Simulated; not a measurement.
# Hf3ZrTe8: what a guessed cell relaxes into, part 2 of 2

Where does this trial cell of Hf3ZrTe8 go when cell and atoms are let free?

DFT PBE, scalar-relativistic, plane waves, PAW. The steps go on from the part before.

### Step 5. Relaxation on the finer mesh

The end of the coarse run is made exact in the group found at a tolerance of 0.06 Å and reduced to its primitive cell.

The input, input.yaml:

```yaml
crystal:
  lattice:
    - [3.9635151896, 0.0, 0.0]
    - [-1.9817575948, 3.4325048425, 0.0]
    - [0.0, 0.0, 28.5863682474]
  atoms:
    - { symbol: Zr, position: [0.0, 0.0, 0.5] }
    - { symbol: Hf, position: [0.0, 0.0, 0.7489637461] }
    - { symbol: Hf, position: [0.0, 0.0, 0.0] }
    - { symbol: Hf, position: [0.0, 0.0, 0.2510362539] }
    - { symbol: Te, position: [0.3333333333, 0.6666666667, 0.8112787721] }
    - { symbol: Te, position: [0.3333333333, 0.6666666667, 0.0622761915] }
    - { symbol: Te, position: [0.3333333333, 0.6666666667, 0.3132652248] }
    - { symbol: Te, position: [0.3333333333, 0.6666666667, 0.563108768] }
    - { symbol: Te, position: [0.6666666667, 0.3333333333, 0.9377238085] }
    - { symbol: Te, position: [0.6666666667, 0.3333333333, 0.1887212279] }
    - { symbol: Te, position: [0.6666666667, 0.3333333333, 0.436891232] }
    - { symbol: Te, position: [0.6666666667, 0.3333333333, 0.6867347752] }
basis:
  ecutwfc: 420
kpoints:
  mp_grid: { grid: [12, 12, 2] }
hamiltonian:
  xc: pbe
scf:
  occupations: { method: gaussian, width: 0.1 }
output:
  forces: true
  stress: true
  eigenvalues: true
  write_density: true
  write_potential: true
  elf: true
  volumetric_format: npy
relax:
  adjacent_minimum: "off"
  f_tol: 0.01
  max_steps: 80
  cell: { stress_tol: 0.05 }
```

The run is started by

```bash
dft run input.yaml --threads 1 --pin off --max-ram 2560MiB --backend cpu --events-out ev --progress --plain --runs-dir out
```

The program printed:

```text
Warning: RAYON_NUM_THREADS=1 ignored (pool sized by the plan → 1); use --threads N
Engine: dft, x86_64-unknown-linux-gnu
Pseudopotentials: kind: paw
Pseudopotential: Zr, paw, valence charge 12, recommended cutoff 420 eV (normal), Zr.paw
Pseudopotential: Hf, paw, valence charge 26, recommended cutoff 420 eV (normal), Hf.paw
Pseudopotential: Te, paw, valence charge 16, recommended cutoff 420 eV (normal), Te.paw
Functional definition: PBE
  parameter kappa = 0.804
  parameter beta = 0.06672455060314922
  exchange = pbe_x(kappa = kappa, mu = beta*pi^2/3)
  correlation = pbe_c(beta = beta)
Crystal: 12 atoms, lattice volume = 388.911 Å³
Basis set: ecut = 420 eV, 7715 PW (Γ), exchange–correlation on 54×54×384 points (8 copies of the dense FFT grid, shifted against one another)
Bands: 131, of which v1, the nominal top of the filled ones, is band 109 counted from 1 (108 counted from 0)
Symmetry: 12 space group operations
Space group: P-3m1 (ITA 164), of the structure as read, at distance tolerance 7.3e-5 Å
k-points: 38 of 288
Non-local potential: Zr, projectors of the file, l = 0: 3, l = 1: 2, l = 2: 2, l = 3: 2
Non-local potential: Hf, projectors of the file, l = 0: 3, l = 1: 2, l = 2: 2, l = 3: 3
Non-local potential: Te, projectors of the file, l = 0: 2, l = 1: 2, l = 2: 2, l = 3: 2
PAW form: soft (Blöchl's): semilocal exchange-correlation on the pseudo side does not see the compensation charge
PAW one-centre angular grid: Zr, 590 points (default); XC on 64 Gauss nodes
PAW one-centre angular grid: Hf, 590 points (default); XC on 64 Gauss nodes
PAW one-centre angular grid: Te, 590 points (default); XC on 64 Gauss nodes
Initial density: superposition of atomic densities (neutral atoms: chi_scale 0, normalization atom), corrected by the library's trained network
Initial wavefunctions: pseudopotential atomic-orbital guess
Functional: x = pbe(κ = 0.804, μ = 0.2195149727645171), c = pbe(β = 0.06672455060314922)
SCF iter   1: F=—  HF=-107197.704328 eV  |F-HF|=—  |Δ(HF+E_count)|=         —  Δρ=1.34e-3  dr2=1.58e-2  ethr=1.77e-3  ⟨swp⟩=6.0  Hψ=17561  notcnv=0  defer=13
preconditioner: auto → LDOS  [metal: Δε(μ)=0.030 eV  Ē_g=10.558 eV  σ=0.100 eV  W_gap=0.17  n_scr=112 (ndim 8)  ℏωp=19.4 eV  f_vac=0.097  D(μ)=3.63/eV (n_scr^D=10)  β→1.0]
SCF iter   2: F=—  HF=-107197.708609 eV  |F-HF|=—  |Δ(HF+E_count)|=   4.28e-3  Δρ=6.64e-4  dr2=8.73e-3  ethr=7.27e-6  ⟨swp⟩=2.4  Hψ=10228  notcnv=0  defer=25
SCF iter   3: F=—  HF=-107197.707553 eV  |F-HF|=—  |Δ(HF+E_count)|=   1.06e-3  Δρ=3.80e-4  dr2=2.69e-3  ethr=4.01e-6  ⟨swp⟩=2.0  Hψ=7981  notcnv=0  defer=25
SCF iter   4: F=—  HF=-107197.707184 eV  |F-HF|=—  |Δ(HF+E_count)|=   3.70e-4  Δρ=1.08e-4  dr2=2.29e-4  ethr=1.23e-6  ⟨swp⟩=2.0  Hψ=5344  notcnv=0  defer=25
SCF iter   5: F=—  HF=-107197.707150 eV  |F-HF|=—  |Δ(HF+E_count)|=   3.40e-5  Δρ=2.47e-5  dr2=1.24e-5  ethr=1.05e-7  ⟨swp⟩=2.0  Hψ=5365  notcnv=0  defer=25
SCF iter   6: F=—  HF=-107197.707300 eV  |F-HF|=—  |Δ(HF+E_count)|=   1.50e-4  Δρ=6.25e-6  dr2=3.23e-7  ethr=5.69e-9  ⟨swp⟩=2.0  Hψ=6410  notcnv=0  defer=25
SCF iter   7: F=-107197.707300 eV  HF=-107197.707300 eV  |F-HF|=7.83e-9  |Δ(HF+E_count)|=   4.45e-9  Δρ=2.21e-6  dr2=1.31e-8  ethr=4.59e-11  ⟨swp⟩=14.8  Hψ=37649  notcnv=0
SCF 1 converged in 7 iterations: F = -107197.707300 eV  dr2 = 1.31e-8
relax step   1: F+E_penalty+E_count = -107197.70729960 eV  Δ(F+E_penalty+E_count) = +0.000e0 eV  max|allowed force component| = 2.087e-2 eV/Å  Δτ_max = 0.0000 Å  P = +0.110 GPa  Ω = 388.911 Å³  (7 SCF iters, dr2 threshold 1.00e-7 eV, accepted)
[... 15 lines left out ...]
relax step   2: F+E_penalty+E_count = -107197.70618178 eV  Δ(F+E_penalty+E_count) = +1.118e-3 eV  max|allowed force component| = 5.035e-2 eV/Å  Δτ_max = 0.0264 Å  P = +0.014 GPa  Ω = 393.871 Å³  energy of the carried Pulay correction = -7.995e-4 eV  (8 SCF iters, dr2 threshold 7.41e-8 eV, rejected (line search))
[... 15 lines left out ...]
relax step   3: F+E_penalty+E_count = -107197.70850586 eV  Δ(F+E_penalty+E_count) = -1.206e-3 eV  max|allowed force component| = 7.114e-3 eV/Å  Δτ_max = 0.0127 Å  P = -0.018 GPa  Ω = 391.752 Å³  energy of the carried Pulay correction = -4.591e-4 eV  (10 SCF iters, accepted)
[... 10 lines left out ...]
relax step   4: F+E_penalty+E_count = -107197.70896194 eV  Δ(F+E_penalty+E_count) = -4.561e-4 eV  max|allowed force component| = 7.139e-3 eV/Å  Δτ_max = 0.0000 Å  P = -0.018 GPa  Ω = 391.752 Å³  stress off target by 2.04e-2 GPa  SCF on the basis re-selected at this cell (its energy is not comparable with the rows above)  (6 SCF iters)
basis re-selected at this cell: Δ(F+E_penalty+E_count) = -4.561e-4 eV, ΔP = -0.000 GPa vs the last step (what re-selecting the basis moved, of the pressure what is left beyond the Pulay correction that the steps carried, after the strain that the cell walked since its last selection, with what the two solves' SCF thresholds leave and, on support functions, any second-order correction that the steps lacked; it is no measure of the basis error at this ecutwfc). This SCF's stress stands 2.04e-2 GPa from its target on what of the cell is left free (relax.cell.stress_tol is 5.00e-2 GPa) and its largest allowed force component is 7.14e-3 eV/Å (relax.f_tol is 1.00e-2 eV/Å): within both
SCF converged after 6 iterations
Free energy (F): -107197.708962 eV
Harris-Foulkes:  -107197.708962 eV  (|F-HF|=0.00e0)
Internal energy: -107197.691975 eV  (E = F + TS)
E sigma→0 (E₀):  -107197.700468 eV
Entropy (-TS):   -0.016987 eV (-1.416 meV/atom)
Fermi energy:    9.725969 eV
--- Per-component energies (eV) ---
  E_band       = -2834.278252
  E_kinetic    = 3034.030246
  E_local      = -40355.125774  (includes V_loc(G=0)·N_el)
  E_nonlocal   = -6134.579334
  E_hartree    = 20641.775533
  E_xc         = -2051.945705
  E_vxc        = -1817.207192  (∫ρ·V_xc dr)
  E_paw        = -61033.403136  (= ΣΔE_a)
  E_vpaw       = 1155.053856  (= ΣTr[D̂ρ^β])
  E_aug_tail   = -0.001510  (compensation charges beyond the density's cutoff)
  E_ewald      = -21298.442295
  E_smearing   = -0.016987  (= −TS)
  E_closure    = 0.000000  (closes the sum)
  Σ components = -107197.708962   (vs F -107197.708962, Δ=0.00e0)
--- Forces (eV/Å), atoms counted from 1 ---
  atom   1  Zr     0.00000000     0.00000000     0.00000000
  atom   2  Hf     0.00000000     0.00000000    -0.00057630
  atom   3  Hf     0.00000000     0.00000000     0.00000000
  atom   4  Hf     0.00000000    -0.00000000     0.00057630
  atom   5  Te    -0.00000000    -0.00000000    -0.00713937
  atom   6  Te    -0.00000000    -0.00000000    -0.00700385
  atom   7  Te     0.00000000    -0.00000000    -0.00654330
  atom   8  Te     0.00000000    -0.00000000    -0.00266603
  atom   9  Te    -0.00000000     0.00000000     0.00700385
  atom  10  Te    -0.00000000     0.00000000     0.00713937
  atom  11  Te    -0.00000000     0.00000000     0.00266603
  atom  12  Te     0.00000000     0.00000000     0.00654330
  max |Σ_I F_I| component: 4.05e-18 eV/Å
--- Stress (GPa, compression-positive) ---
       -0.020351       0.000000       0.000000
        0.000000      -0.020351       0.000000
        0.000000       0.000000      -0.014538
  P = ⅓ Tr σ = -0.0184 GPa (-0.184 kbar)
--- Band table (eV; the first three rows and the last of 38) ---
  k-point 0: bands = ["-53.2336", "-53.2294", "-53.2294", "-39.9163", "-26.6431", "-26.6431", "-26.6431", "-26.6431", "-26.6418", "-26.6418", "-26.6385", "-26.6385", "-26.6359", "-26.6359", "-26.6359", "-26.6359", "-26.6250", "-26.6250", "-26.6250", "-26.6250", "-26.6221", "-26.6221", "-26.6214", "-26.6214", "-26.6179", "-26.6179", "-26.6179", "-26.6179", "-26.6163", "-26.6163", "-26.6127", "-26.6122", "-26.6085", "-26.6085", "-26.5702", "-26.5702", "-26.5688", "-26.5688", "-26.5509", "-26.5509", "-26.5502", "-26.5502", "-26.5402", "-26.5396", "-21.8358", "-21.8353", "-21.8353", "-21.8323", "-21.8323", "-21.8310", "-21.8310", "-21.8310", "-21.8310", "-17.9208", "-17.8882", "-17.8882", "-3.2292", "-3.2250", "-3.2250", "-3.2069", "-3.2052", "-3.2027", "-3.2027", "-3.2011", "-3.2011", "-3.1924", "-3.1924", "-3.1884", "-3.1884", "-3.1884", "-3.1884", "-3.1867", "-3.1867", "-3.1827", "-3.1827", "-3.1827", "-3.1827", "-2.2697", "-2.2144", "-2.1605", "-1.8622", "-1.3395", "-1.2015", "-1.1657", "-1.0134", "4.8580", "5.1742", "5.3332", "5.8960", "7.5104", "7.6662", "7.6662", "7.6785", "7.6785", "7.6866", "7.6866", "7.7750", "7.7750", "8.4142", "8.4256", "9.3999", "9.9870", "9.9870", "10.0342", "10.0342", "10.0608", "10.0608", "10.1572", "10.1572", "10.4459", "10.4459", "10.4736", "10.6423", "10.6423", "10.6484", "10.6484", "10.6507", "10.6507", "10.8377", "10.8875", "11.0102", "13.4509", "13.4509", "13.7277", "13.7277", "13.8026", "13.8026", "13.8949", "13.9119", "13.9119", "14.2227"]
[... 3 lines left out ...]
--- Relaxed structure (3 steps of the walk, 2 accepted, 1 SCFs on fresh bases) ---
  F+E_penalty+E_count = -107197.70896194 eV   max|allowed force component| = 7.139e-3 eV/Å   (the final SCF, on the basis selected at the relaxed cell)
  cell:  # Å, volume = 391.7518 Å³
    - [3.9753493361398813, 0.0, 0.0]
    - [-1.9876746680699406, 3.4427535140147407, -4.830218930650735e-34]
    - [0.0, -4.0226721710026255e-33, 28.62396220448101]
  atoms:
    - { symbol: Zr, position: [3.315210990953794e-36, -2.1430362851705195e-36, 0.49999999999999994] }
    - { symbol: Hf, position: [-7.340774400053523e-37, -2.1430362851705195e-36, 0.748851052594972] }
    - { symbol: Hf, position: [-1.0001583184744008e-35, -4.480894050811319e-36, 5.056965908143369e-21] }
    - { symbol: Hf, position: [-5.409792971286762e-36, -1.1494467347733381e-35, 0.251148947405028] }
    - { symbol: Te, position: [0.3333333333333333, 0.6666666666666666, 0.810835822823816] }
    - { symbol: Te, position: [0.3333333333333333, 0.6666666666666666, 0.0619565198595166] }
    - { symbol: Te, position: [0.3333333333333333, 0.6666666666666666, 0.31308052654505175] }
    - { symbol: Te, position: [0.3333333333333333, 0.6666666666666666, 0.5629010921809458] }
    - { symbol: Te, position: [0.6666666666666666, 0.3333333333333333, 0.9380434801404833] }
    - { symbol: Te, position: [0.6666666666666666, 0.3333333333333333, 0.18916417717618386] }
    - { symbol: Te, position: [0.6666666666666666, 0.3333333333333333, 0.43709890781905425] }
    - { symbol: Te, position: [0.6666666666666666, 0.3333333333333333, 0.6869194734549483] }
```

Run time: 11 min. Hardware: 1 thread of Intel Xeon at 2.70GHz, shared host; peak memory 1.6 GiB.

Relaxation path:

| step | E - E(step 1) (eV/cell) | largest force component (eV/Å) | pressure (GPa) | volume (Å³) |
| --- | --- | --- | --- | --- |
| 1 | 0.0000 | 0.0209 | 0.11 | 388.91 |
| 2 | 0.0011 | 0.0503 | 0.01 | 393.87 |
| 3 | -0.0012 | 0.0071 | -0.02 | 391.75 |
| 4 | -0.0017 | 0.0071 | -0.02 | 391.75 |

Step 1 is the start. Step 4 repeats the geometry before it on a plane-wave basis chosen anew for that cell, so its energy need not be comparable with the rows above. Step 2 was tried and not accepted.

|  | before | after | change |
| --- | --- | --- | --- |
| a (Å) | 3.964 | 3.975 | +0.3 % |
| b (Å) | 3.964 | 3.975 | +0.3 % |
| c (Å) | 28.586 | 28.624 | +0.1 % |
| volume (Å³/atom) | 32.41 | 32.65 | +0.7 % |
| shortest distance (Å) | 2.898 | 2.900 | +0.1 % |
| space group (0.01 Å) | P-3m1 | P-3m1 | same |

The run keeps the 12 symmetry operations of the start, so it could not have lowered the symmetry.

Density in a lattice plane of the grid's cell (edges 3.98 and 28.62 Å, at 1.000 of the third edge), which holds Zr and Hf.

Ten even steps from '0' (0.02 e/Å³) to '9' (35.47 e/Å³):
```
000000
000000
000000
000000
910001
000000
000000
000000
000000
000000
000000
000000
000000
000000
910001
000000
000000
000000
000000
910001
```
Columns run along the first of these edges and rows up along the second, over one cell in 6 and 20 even steps from the bottom left corner. Atoms in the plane (fractional): Zr at (0.00, 0.50), Hf at (1.00, 0.75), Hf at (1.00, 0.00), Hf at (1.00, 0.25).

ELF in the same plane.

Ten even steps from ' ' (0.00) to '@' (0.78):
```
  --%%##%%--
  ..++##++..
  ..++##++..
  --%%##%%--
@@@@..--..@@
  --%%##%%--
  ..++##++..
  ..++##++..
  --%%##%%--
  @@..--..@@
  --%%##%%--
  ..++##++..
  ..++##++..
  --%%##%%--
@@@@..--..@@
  --%%##%%--
  ..++##++..
  ..++##++..
  --%%##%%--
@@@@..--..@@
```
Columns run along the first of these edges and rows up along the second, over one cell in 6 and 20 even steps from the bottom left corner. Atoms in the plane (fractional): Zr at (0.00, 0.50), Hf at (1.00, 0.75), Hf at (1.00, 0.00), Hf at (1.00, 0.25).

Both are smooth fields of the valence electrons: close to the nuclei they are not physical.

The highest ELF values outside the cores: 0.80 beside Te, off the lines to its neighbours, 1.4 Å from Te; 0.72 on the Te–Hf line, 1.3 Å from Te; 0.71 on the Te–Zr line, 1.3 Å from Te.

### Step 6. Results

This closing draws on all 2 parts. Changes of volume or cell count from the first structure of part 1.

```
                              quantity                                                                        value
symmetry at the end (tolerance 0.05 Å)                                                  space group P-3m1 (No. 164)
                     conventional cell  a = 3.975 Å, b = 3.975 Å, c = 28.624 Å, α = 90.00°, β = 90.00°, γ = 120.00°
                                volume                                                                32.65 Å³/atom
              energy over the elements                                                                -0.84 eV/atom
                       gap on the mesh                                                                 none (metal)
```

In words: The space group P-3m1 (No. 164) is kept, and the volume per atom grows by 11.2 % from the first guess. It lies below the elements, which doesn't yet make it stable: competing phases were not computed in this session. No finished test with a distortion of lower symmetry is shown, so the end may be a saddle point. The runs treat Hf, Te without spin-orbit coupling. Layers here are held mostly by dispersion, which this level lacks, so their spacing and the stiffness across them are unreliable there. Other magnetic orders were not searched.
